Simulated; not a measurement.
# Hf2Ir3: one candidate of a structure search, part 3 of 3

Where does this trial cell of Hf2Ir3 go when cell and atoms are let free?

DFT PBE, scalar-relativistic, plane waves, PAW.

## Step 4: Spin check on a coarse mesh

input.yaml reads:

```yaml
crystal:
  lattice:
    - [4.7664513616, 0.0, 0.0]
    - [0.0, 4.7664513616, 0.0]
    - [0.0, 0.0, 4.7664513616]
  atoms:
    - { symbol: Hf, position: [0.5, 0.5, 0.5] }
    - { symbol: Hf, position: [0.0, 0.0, 0.0] }
    - { symbol: Ir, position: [0.5, 0.0, 0.0], spin: 1.0 }
    - { symbol: Ir, position: [0.0, 0.5, 0.0], spin: 1.0 }
    - { symbol: Ir, position: [0.0, 0.0, 0.5], spin: 1.0 }
basis:
  ecutwfc: 420
kpoints:
  mp_grid: { grid: [4, 4, 4] }
hamiltonian:
  xc: pbe
scf:
  occupations: { method: gaussian, width: 0.1 }
  lower_state_search: "off"
output:
  forces: true
  stress: true
  eigenvalues: true
  populations: true
magnetization:
  spin_polarized: true
```

Started as:

```
dft run input.yaml --threads 1 --pin off --max-ram 2560MiB --backend cpu --events-out ev --progress --plain --runs-dir out
```

Output (excerpt; [...] marks lines left out):

```text
[...]
SCF converged after 17 iterations
Magnetization: 0.0000 μB (51.5000 up, 51.5000 down)
Absolute magnetization: 0.0000 μB (∫|ρ↑−ρ↓|, with the PAW one-centre terms)
Spin contamination: 0.0000 ħ² per cell (⟨S²⟩ above its minimum at these occupations)
[...]
        0.000000       0.045095       0.000000
        0.000000       0.000000       0.045095
  P = ⅓ Tr σ = 0.0451 GPa (0.451 kbar)
--- Band table (eV; the first three rows and the last of 20) ---
[...]
--- Löwdin populations: 5 sites ---
  site symbol       q [e]    m [muB]
     0     Hf     25.3770     0.0000
     1     Hf     26.1975     0.0000
     2     Ir     16.9748    -0.0000
     3     Ir     16.9748    -0.0000
     4     Ir     16.9748    -0.0000
  spilling = 0.004865 (of n_electrons = 103.000000)
```

Wall time 11 s (1 thread of AMD EPYC 7B13 (Zen 3), shared host); peak memory 0.5 GiB.

By site:

```
atom  Löwdin electrons
 Hf1             25.38
 Hf2             26.20
 Ir3             16.97
 Ir4             16.97
 Ir5             16.97
```

The Löwdin counts miss 0.50 of the 103 electrons, which the atomic orbitals do not span, so they are no charges.

The same cell is solved with trial moments on Ir. The largest site moment that stays is 0.00 μB and the cell's total 0.00 μB. The workflow keeps spin only above 0.25 μB on a site, so the next run goes without spin.

## Step 5: Final relaxation

The end of the coarse run is made exact in the group found at a tolerance of 0.06 Å and reduced to its primitive cell.

input.yaml reads:

```yaml
crystal:
  lattice:
    - [4.7664513616, 0.0, 0.0]
    - [0.0, 4.7664513616, 0.0]
    - [0.0, 0.0, 4.7664513616]
  atoms:
    - { symbol: Hf, position: [0.5, 0.5, 0.5] }
    - { symbol: Hf, position: [0.0, 0.0, 0.0] }
    - { symbol: Ir, position: [0.5, 0.0, 0.0] }
    - { symbol: Ir, position: [0.0, 0.5, 0.0] }
    - { symbol: Ir, position: [0.0, 0.0, 0.5] }
basis:
  ecutwfc: 420
kpoints:
  mp_grid: { grid: [8, 8, 8] }
hamiltonian:
  xc: pbe
scf:
  occupations: { method: gaussian, width: 0.1 }
output:
  forces: true
  stress: true
  eigenvalues: true
relax:
  adjacent_minimum: "off"
  f_tol: 0.01
  max_steps: 80
  cell: { stress_tol: 0.05 }
```

Started as:

```
dft run input.yaml --threads 1 --pin off --max-ram 2560MiB --backend cpu --events-out ev --progress --plain --runs-dir out
```

Output:

```text
Warning: RAYON_NUM_THREADS=1 ignored (pool sized by the plan → 1); use --threads N
[... 9 set-up lines as earlier in the session ...]
Crystal: 5 atoms, lattice volume = 108.289 Å³
Basis set: ecut = 420 eV, 2103 PW (Γ), exchange–correlation on 64×64×64 points (8 copies of the dense FFT grid, shifted against one another)
Bands: 62, of which v1, the nominal top of the filled ones, is band 52 counted from 1 (51 counted from 0)
[... 1 set-up line as earlier in the session ...]
Space group: Pm-3m (ITA 221), of the structure as read, at distance tolerance 4.8e-5 Å
k-points: 35 of 512
[... 8 set-up lines as earlier in the session ...]
SCF iter   1: F=—  HF=-67243.871092 eV  |F-HF|=—  |Δ(HF+E_count)|=         —  Δρ=7.06e-3  dr2=1.27e-1  ethr=1.77e-3  ⟨swp⟩=4.8  Hψ=6789  notcnv=0
preconditioner: auto → Kerker (q_TF=auto, 2.706 Å⁻¹)  [metal: Δε(μ)=0.047 eV  Ē_g=9.417 eV  σ=0.100 eV  W_gap=0.26  n_scr=32 (ndim 8)  ℏωp=28.3 eV  f_vac=0.000  D(μ)=5.25/eV (n_scr^D=56)]
SCF iter   2: F=—  HF=-67243.861957 eV  |F-HF|=—  |Δ(HF+E_count)|=   9.14e-3  Δρ=3.89e-3  dr2=4.60e-2  ethr=1.23e-4  ⟨swp⟩=1.0  Hψ=2520  notcnv=0  defer=1
SCF iter   3: F=—  HF=-67243.856986 eV  |F-HF|=—  |Δ(HF+E_count)|=   4.97e-3  Δρ=8.68e-4  dr2=2.13e-3  ethr=4.46e-5  ⟨swp⟩=2.0  Hψ=3005  notcnv=0  defer=1
SCF iter   4: F=—  HF=-67243.855774 eV  |F-HF|=—  |Δ(HF+E_count)|=   1.21e-3  Δρ=5.57e-4  dr2=3.23e-4  ethr=2.07e-6  ⟨swp⟩=2.1  Hψ=3772  notcnv=0  defer=1
SCF iter   5: F=—  HF=-67243.855660 eV  |F-HF|=—  |Δ(HF+E_count)|=   1.14e-4  Δρ=1.89e-4  dr2=3.81e-5  ethr=3.14e-7  ⟨swp⟩=2.0  Hψ=3055  notcnv=0  defer=1
SCF iter   6: F=—  HF=-67243.855652 eV  |F-HF|=—  |Δ(HF+E_count)|=   8.21e-6  Δρ=8.19e-5  dr2=6.00e-6  ethr=3.70e-8  ⟨swp⟩=2.0  Hψ=3796  notcnv=0  defer=2
SCF iter   7: F=—  HF=-67243.855640 eV  |F-HF|=—  |Δ(HF+E_count)|=   1.22e-5  Δρ=3.39e-5  dr2=1.45e-6  ethr=5.82e-9  ⟨swp⟩=3.0  Hψ=3854  notcnv=0  defer=2
SCF iter   8: F=—  HF=-67243.855640 eV  |F-HF|=—  |Δ(HF+E_count)|=   5.78e-7  Δρ=1.58e-5  dr2=5.56e-7  ethr=1.40e-9  ⟨swp⟩=2.0  Hψ=3521  notcnv=0  defer=2
SCF iter   9: F=-67243.855640 eV  HF=-67243.855640 eV  |F-HF|=7.03e-9  |Δ(HF+E_count)|=   2.08e-7  Δρ=3.75e-6  dr2=1.62e-8  ethr=9.71e-11  ⟨swp⟩=7.4  Hψ=10042  notcnv=0
SCF 1 converged in 9 iterations: F = -67243.855640 eV  dr2 = 1.62e-8
relax step   1: F+E_penalty+E_count = -67243.85563995 eV  Δ(F+E_penalty+E_count) = +0.000e0 eV  max|allowed force component| = 2.566e-29 eV/Å  Δτ_max = 0.0000 Å  P = +0.113 GPa  Ω = 108.289 Å³  (9 SCF iters, dr2 threshold 1.00e-7 eV, accepted)
Crystal: 5 atoms, lattice volume = 108.441 Å³
[... 2 set-up lines as earlier in the session ...]
iter 1 solved again at ethr=5.68e-8 eV; its pass at ethr=3.10e-3 eV (dr2=5.85e-5 eV) is discarded
SCF iter   1: F=—  HF=-67243.855624 eV  |F-HF|=—  |Δ(HF+E_count)|=         —  Δρ=1.76e-4  dr2=6.81e-5  ethr=5.68e-8  ⟨swp⟩=2.5  Hψ=8441  notcnv=0
preconditioner: auto → Kerker (q_TF=auto, 2.705 Å⁻¹)  [metal: Δε(μ)=0.033 eV  Ē_g=9.371 eV  σ=0.100 eV  W_gap=0.18  n_scr=32 (ndim 8)  ℏωp=28.3 eV  f_vac=0.000  D(μ)=5.23/eV (n_scr^D=56)]
SCF iter   2: F=—  HF=-67243.855600 eV  |F-HF|=—  |Δ(HF+E_count)|=   2.37e-5  Δρ=9.51e-5  dr2=2.31e-5  ethr=5.68e-8  ⟨swp⟩=2.0  Hψ=2263  notcnv=0
SCF iter   3: F=—  HF=-67243.855593 eV  |F-HF|=—  |Δ(HF+E_count)|=   6.74e-6  Δρ=3.46e-5  dr2=2.84e-6  ethr=2.24e-8  ⟨swp⟩=2.0  Hψ=3549  notcnv=0
SCF iter   4: F=—  HF=-67243.855591 eV  |F-HF|=—  |Δ(HF+E_count)|=   1.91e-6  Δρ=1.58e-5  dr2=7.94e-7  ethr=2.75e-9  ⟨swp⟩=2.1  Hψ=3653  notcnv=0
SCF iter   5: F=—  HF=-67243.855591 eV  |F-HF|=—  |Δ(HF+E_count)|=   9.39e-8  Δρ=5.55e-6  dr2=3.47e-8  ethr=7.71e-10  ⟨swp⟩=2.0  Hψ=3810  notcnv=0
SCF iter   6: F=-67243.855591 eV  HF=-67243.855591 eV  |F-HF|=1.51e-8  |Δ(HF+E_count)|=   3.57e-9  Δρ=1.88e-6  dr2=4.42e-9  ethr=3.12e-11  ⟨swp⟩=4.2  Hψ=6729  notcnv=0
the search or the solves at the SCF's close seem to have found levels that the self-consistency loop had missed (the run counts 1). By its estimate they hold under 1e-12 electrons; where the run keeps them, the occupations were computed again with them
SCF 2 converged in 6 iterations: F = -67243.855591 eV  dr2 = 4.42e-9
relax step   2: F+E_penalty+E_count = -67243.85559128 eV  Δ(F+E_penalty+E_count) = +4.867e-5 eV  max|allowed force component| = 6.626e-30 eV/Å  Δτ_max = 0.0000 Å  P = -0.078 GPa  Ω = 108.441 Å³  energy of the carried Pulay correction = -6.517e-5 eV  (6 SCF iters, dr2 threshold 3.21e-8 eV, accepted)
Crystal: 5 atoms, lattice volume = 108.379 Å³
iter 1 solved again at ethr=9.57e-9 eV; its pass at ethr=3.10e-3 eV (dr2=9.86e-6 eV) is discarded
SCF iter   1: F=—  HF=-67243.855653 eV  |F-HF|=—  |Δ(HF+E_count)|=         —  Δρ=7.20e-5  dr2=1.14e-5  ethr=9.57e-9  ⟨swp⟩=2.4  Hψ=8390  notcnv=0
preconditioner: auto → Kerker (q_TF=auto, 2.705 Å⁻¹)  [metal: Δε(μ)=0.034 eV  Ē_g=9.375 eV  σ=0.100 eV  W_gap=0.19  n_scr=32 (ndim 8)  ℏωp=28.3 eV  f_vac=0.000  D(μ)=5.22/eV (n_scr^D=56)]
SCF iter   2: F=—  HF=-67243.855634 eV  |F-HF|=—  |Δ(HF+E_count)|=   1.89e-5  Δρ=3.82e-5  dr2=3.69e-6  ethr=9.57e-9  ⟨swp⟩=2.0  Hψ=2486  notcnv=0
SCF iter   3: F=—  HF=-67243.855633 eV  |F-HF|=—  |Δ(HF+E_count)|=   6.75e-7  Δρ=1.46e-5  dr2=5.11e-7  ethr=3.58e-9  ⟨swp⟩=2.0  Hψ=2757  notcnv=0
SCF iter   4: F=—  HF=-67243.855633 eV  |F-HF|=—  |Δ(HF+E_count)|=   3.43e-7  Δρ=6.51e-6  dr2=1.38e-7  ethr=4.96e-10  ⟨swp⟩=2.1  Hψ=3618  notcnv=0
iter 5 did not close the SCF: its close was put off for the readings that it lacked (scf_convergence_deferred on its scf_iter line)
SCF iter   5: F=-67243.855633 eV  HF=-67243.855633 eV  |F-HF|=7.49e-9  |Δ(HF+E_count)|=   1.67e-8  Δρ=2.69e-6  dr2=7.59e-9  ethr=1.34e-10  ⟨swp⟩=2.0  Hψ=3813  notcnv=0
SCF iter   6: F=-67243.855633 eV  HF=-67243.855633 eV  |F-HF|=5.47e-9  |Δ(HF+E_count)|=  3.78e-10  Δρ=9.86e-7  dr2=1.24e-9  ethr=7.37e-12  ⟨swp⟩=2.8  Hψ=7487  notcnv=0
SCF 3 converged in 6 iterations: F = -67243.855633 eV  dr2 = 1.24e-9
relax step   3: F+E_penalty+E_count = -67243.85563309 eV  Δ(F+E_penalty+E_count) = -4.181e-5 eV  max|allowed force component| = 1.720e-29 eV/Å  Δτ_max = 0.0000 Å  P = -0.000 GPa  Ω = 108.379 Å³  energy of the carried Pulay correction = -3.854e-5 eV  (6 SCF iters, dr2 threshold 1.53e-8 eV, accepted)
[... 1 set-up line as earlier in the session ...]
iter 1 solved again at ethr=2.90e-7 eV; its pass at ethr=3.10e-3 eV (dr2=2.98e-4 eV) is discarded
SCF iter   1: F=—  HF=-67243.855707 eV  |F-HF|=—  |Δ(HF+E_count)|=         —  Δρ=4.31e-6  dr2=7.37e-9  ethr=2.90e-7  ⟨swp⟩=3.0  Hψ=12196  notcnv=0
eigensolver tolerance schedule: the retry pair's looser diagonalisation over-reported the residual by 40490.96 of it (diagonalisation noise at an unbounded share of the residual, at the tolerance the schedule requests for it); recorded, not acted on — ethr = c·dr2/N_el stays at c = 1.0e-1
SCF iter   2: F=—  HF=-67243.855692 eV  |F-HF|=—  |Δ(HF+E_count)|=   1.49e-5  Δρ=1.99e-6  dr2=1.72e-9  ethr=7.15e-12  ⟨swp⟩=3.2  Hψ=5754  notcnv=0
SCF iter   3: F=—  HF=-67243.855692 eV  |F-HF|=—  |Δ(HF+E_count)|=  3.49e-10  Δρ=1.37e-6  dr2=9.33e-10  ethr=1.67e-12  ⟨swp⟩=2.0  Hψ=3269  notcnv=0
SCF iter   4: F=—  HF=-67243.855692 eV  |F-HF|=—  |Δ(HF+E_count)|=  3.06e-10  Δρ=4.59e-7  dr2=2.24e-10  ethr=1.00e-12  ⟨swp⟩=2.0  Hψ=2319  notcnv=0
iter 5 did not close the SCF: its close was put off for the readings that it lacked (scf_convergence_deferred on its scf_iter line)
SCF iter   5: F=-67243.855692 eV  HF=-67243.855692 eV  |F-HF|=0.00e0  |Δ(HF+E_count)|=  1.46e-11  Δρ=2.12e-7  dr2=3.65e-11  ethr=1.00e-12  ⟨swp⟩=2.0  Hψ=2428  notcnv=0
SCF iter   6: F=-67243.855692 eV  HF=-67243.855692 eV  |F-HF|=0.00e0  |Δ(HF+E_count)|=  1.46e-11  Δρ=4.84e-8  dr2=2.73e-12  ethr=1.00e-12  ⟨swp⟩=3.0  Hψ=7653  notcnv=0
SCF 4 converged in 6 iterations: F = -67243.855692 eV  dr2 = 2.73e-12
relax step   4: F+E_penalty+E_count = -67243.85569232 eV  Δ(F+E_penalty+E_count) = -5.923e-5 eV  max|allowed force component| = 2.122e-29 eV/Å  Δτ_max = 0.0000 Å  P = -0.001 GPa  Ω = 108.379 Å³  stress off target by 7.92e-4 GPa  SCF on the basis re-selected at this cell (its energy is not comparable with the rows above)  (6 SCF iters)
basis re-selected at this cell: Δ(F+E_penalty+E_count) = -5.923e-5 eV, ΔP = -0.001 GPa vs the last step (what re-selecting the basis moved, of the pressure what is left beyond the Pulay correction that the steps carried, after the strain that the cell walked since its last selection, with what the two solves' SCF thresholds leave and, on support functions, any second-order correction that the steps lacked; it is no measure of the basis error at this ecutwfc). This SCF's stress stands 7.92e-4 GPa from its target on what of the cell is left free (relax.cell.stress_tol is 5.00e-2 GPa) and its largest allowed force component is 2.12e-29 eV/Å (relax.f_tol is 1.00e-2 eV/Å): within both
SCF converged after 6 iterations
Free energy (F): -67243.855692 eV
Harris-Foulkes:  -67243.855692 eV  (|F-HF|=0.00e0)
Internal energy: -67243.829601 eV  (E = F + TS)
E sigma→0 (E₀):  -67243.842647 eV
Entropy (-TS):   -0.026091 eV (-5.218 meV/atom)
Fermi energy:    17.193614 eV
--- Per-component energies (eV) ---
  E_band       = -719.753615
  E_kinetic    = 2719.037957
  E_local      = -16877.179475  (includes V_loc(G=0)·N_el)
  E_nonlocal   = -2260.674433
  E_hartree    = 7491.114028
  E_xc         = -1398.667917
  E_vxc        = -1425.071941  (∫ρ·V_xc dr)
  E_paw        = -41530.209382  (= ΣΔE_a)
  E_vpaw       = 2141.906128  (= ΣTr[D̂ρ^β])
  E_aug_tail   = 0.000177  (compensation charges beyond the density's cutoff)
  E_ewald      = -15387.250555
  E_smearing   = -0.026091  (= −TS)
  E_closure    = -0.000000  (closes the sum)
  Σ components = -67243.855692   (vs F -67243.855692, Δ=0.00e0)
--- Forces (eV/Å), atoms counted from 1 ---
  atom   1  Hf     0.00000000     0.00000000    -0.00000000
  atom   2  Hf     0.00000000    -0.00000000    -0.00000000
  atom   3  Ir     0.00000000     0.00000000     0.00000000
  atom   4  Ir    -0.00000000    -0.00000000    -0.00000000
  atom   5  Ir     0.00000000     0.00000000     0.00000000
  max |Σ_I F_I| component: 4.12e-29 eV/Å
--- Stress (GPa, compression-positive) ---
       -0.000792      -0.000000       0.000000
       -0.000000      -0.000792      -0.000000
        0.000000      -0.000000      -0.000792
  P = ⅓ Tr σ = -0.0008 GPa (-0.008 kbar)
--- Band table (eV; the first three rows and the last of 35) ---
  k-point 0: bands = ["-74.2340", "-74.2309", "-74.2309", "-46.8731", "-43.9195", "-31.5299", "-31.5299", "-31.5299", "-31.0555", "-31.0555", "-31.0555", "-31.0504", "-31.0504", "-31.0504", "-15.3316", "-15.3316", "-15.3316", "-12.7640", "-12.7640", "-12.7640", "3.1316", "3.1316", "3.1316", "3.1365", "3.1365", "3.1365", "3.1454", "6.2262", "6.2262", "6.2262", "6.2341", "6.2341", "6.2341", "6.2490", "9.7743", "12.1780", "12.1780", "12.1780", "12.3494", "12.3494", "12.9720", "13.6948", "13.6948", "15.2998", "15.2998", "15.2998", "16.7413", "16.7413", "16.7413", "17.1050", "17.9589", "17.9589", "18.3359", "18.3359", "18.3359", "19.6217", "19.6217", "19.6217", "20.5116", "20.5116", "22.3257", "23.9114"]
  k-point 1: bands = ["-74.2339", "-74.2310", "-74.2309", "-46.8731", "-43.9209", "-31.5298", "-31.5298", "-31.5216", "-31.0558", "-31.0554", "-31.0554", "-31.0506", "-31.0506", "-31.0504", "-15.3321", "-15.3316", "-15.3316", "-12.8002", "-12.7650", "-12.7650", "3.1314", "3.1316", "3.1316", "3.1364", "3.1365", "3.1365", "3.1454", "6.2176", "6.2248", "6.2248", "6.2326", "6.2326", "6.2339", "6.2488", "9.9186", "12.2037", "12.2860", "12.2860", "12.3686", "12.5169", "13.0727", "13.7245", "13.7821", "15.2493", "15.3485", "15.3485", "16.4383", "16.4383", "16.7415", "17.0197", "17.2178", "17.9768", "18.2470", "18.2470", "18.5344", "19.6145", "19.9178", "19.9178", "20.1231", "20.6713", "22.6298", "23.4193"]
  k-point 2: bands = ["-74.2336", "-74.2312", "-74.2309", "-46.8731", "-43.9243", "-31.5294", "-31.5294", "-31.5015", "-31.0566", "-31.0550", "-31.0550", "-31.0513", "-31.0513", "-31.0505", "-15.3334", "-15.3317", "-15.3317", "-12.8869", "-12.7674", "-12.7674", "3.1311", "3.1316", "3.1316", "3.1362", "3.1365", "3.1365", "3.1453", "6.1989", "6.2200", "6.2200", "6.2308", "6.2308", "6.2333", "6.2483", "10.3039", "12.2690", "12.4116", "12.5892", "12.5892", "12.6360", "13.6514", "13.8026", "14.0393", "15.1249", "15.4730", "15.4730", "15.8013", "15.8013", "16.2835", "16.7420", "16.7501", "17.9920", "17.9920", "18.0388", "18.4297", "19.3887", "19.5986", "20.5562", "20.5562", "20.7075", "22.8480", "22.9853"]
  k-point 34: bands = ["-74.2317", "-74.2317", "-74.2317", "-46.8731", "-43.9485", "-31.4786", "-31.4786", "-31.4615", "-31.0742", "-31.0742", "-31.0742", "-31.0337", "-31.0337", "-31.0337", "-15.3338", "-15.3338", "-15.3338", "-13.0215", "-13.0215", "-13.0215", "3.1312", "3.1312", "3.1312", "3.1369", "3.1369", "3.1369", "3.1451", "6.1632", "6.1632", "6.1632", "6.2101", "6.2101", "6.2101", "6.2445", "13.0203", "13.0203", "13.0203", "13.1684", "14.8875", "14.8875", "14.8875", "15.5482", "15.5482", "15.5482", "15.6316", "15.6316", "15.6316", "15.8649", "15.8649", "16.4359", "16.8154", "16.8154", "16.8154", "17.5699", "17.5699", "17.5699", "19.1654", "19.1654", "19.3259", "19.3259", "20.7174", "21.0631"]
--- Relaxed structure (3 steps of the walk, 3 accepted, 1 SCFs on fresh bases) ---
  F+E_penalty+E_count = -67243.85569232 eV   max|allowed force component| = 2.122e-29 eV/Å   (the final SCF, on the basis selected at the relaxed cell)
  cell:  # Å, volume = 108.3790 Å³
    - [4.7677671306307285, 3.611118645726067e-35, 8.024708101613482e-36]
    - [4.4135894558874153e-35, 4.7677671306307285, -8.024708101613482e-36]
    - [1.6049416203226965e-35, -8.024708101613482e-36, 4.7677671306307285]
  atoms:
    - { symbol: Hf, position: [0.5, 0.5, 0.5] }
    - { symbol: Hf, position: [2.3149242073598255e-37, -6.149017425734938e-38, -7.891787076346057e-39] }
    - { symbol: Ir, position: [0.5, -6.47784188718548e-38, 1.8414169830516152e-38] }
    - { symbol: Ir, position: [-1.8940288970644035e-37, 0.5, -4.735072241826505e-38] }
    - { symbol: Ir, position: [-8.417906211880232e-38, -1.1081384344202138e-37, 0.5] }
```

Run time: 38 s. Hardware: 1 thread of AMD EPYC 7B13 (Zen 3), shared host; peak memory 0.56 GiB.

Step by step:

```
step  energy from step 1 (eV/cell)  largest force component (eV/Å)  pressure (GPa)  volume (Å³)
   1                        0.0000                          0.0000            0.11       108.29
   2                        0.0000                          0.0000           -0.08       108.44
   3                        0.0000                          0.0000            0.00       108.38
   4                       -0.0001                          0.0000            0.00       108.38
```

Step 1 is the start. Step 4 repeats the geometry before it on a plane-wave basis chosen anew for that cell, so its energy need not be comparable with the rows above.

|  | before | after | change |
| --- | --- | --- | --- |
| a (Å) | 4.766 | 4.768 | 0.0 % |
| b (Å) | 4.766 | 4.768 | 0.0 % |
| c (Å) | 4.766 | 4.768 | 0.0 % |
| volume (Å³/atom) | 21.66 | 21.68 | +0.1 % |
| shortest distance (Å) | 2.383 | 2.384 | 0.0 % |
| space group (0.01 Å) | Pm-3m | Pm-3m | same |

The run keeps the 48 symmetry operations of the start, so it could not have lowered the symmetry.

## Step 6: A further run, with the input changed

input.yaml reads:

```yaml
crystal:
  lattice:
    - [4.7677671306, 0.0, 0.0]
    - [0.0, 4.7677671306, 0.0]
    - [0.0, 0.0, 4.7677671306]
  atoms:
    - { symbol: Hf, position: [0.5, 0.5, 0.5] }
    - { symbol: Hf, position: [0.0, 0.0, 0.0] }
    - { symbol: Ir, position: [0.5, 0.0, 0.0] }
    - { symbol: Ir, position: [0.0, 0.5, 0.0] }
    - { symbol: Ir, position: [0.0, 0.0, 0.5] }
basis:
  ecutwfc: "40 Ry/bohr"
kpoints:
  mp_grid: { grid: [8, 8, 8] }
hamiltonian:
  xc: pbe
scf:
  occupations: { method: gaussian, width: 0.1 }
  max_iter: 80
output:
  forces: true
  eigenvalues: true
  stress: true
```

Started as:

```
dft run input.yaml --threads 1 --pin off --max-ram 2560MiB --backend cpu --events-out ev --progress --plain --runs-dir out
```

Output:

```text
Error: YAML parse error: error: line 13 column 12: unknown unit factor `Ry/bohr`
  --> <input>:13:12
   |
11 |     - { symbol: Ir, position: [0.0, 0.0, 0.5] }
12 | basis:
13 |   ecutwfc: "40 Ry/bohr"
   |            ^ unknown unit factor `Ry/bohr`
14 | kpoints:
15 |   mp_grid: { grid: [8, 8, 8] }
   |
```

It took 0.03 s on 1 thread of AMD EPYC 7B13 (Zen 3), shared host; peak memory 0.028 GiB.

## Step 7: What went wrong

The run ended at the input check. The line that matters: «line 13 column 12: unknown unit factor `Ry/bohr`»

Look at the input: basis.ecutwfc is 40 Ry/bohr. The unit is at fault.

What to do: set basis.ecutwfc to 420.

## Step 8: Summary of results

What follows sums up all 3 parts. Changes of volume or cell count from the first structure of part 1.

| quantity | value |
| --- | --- |
| symmetry at the end (tolerance 0.05 Å) | space group Pm-3m (No. 221) |
| conventional cell | a = 4.768 Å, b = 4.768 Å, c = 4.768 Å, α = 90.00°, β = 90.00°, γ = 90.00° |
| volume | 21.68 Å³/atom |
| energy over the elements | +0.96 eV/atom |
| gap on the mesh | none (metal) |

**Reading.** The space group Pm-3m (No. 221) is kept, and the volume per atom grows by 20.5 % from the first guess. The formation energy is positive, so the separate elements lie lower. No finished test with a distortion of lower symmetry is shown, so the end may be a saddle point. The runs treat Hf, Ir without spin-orbit coupling. Other magnetic orders were not searched.
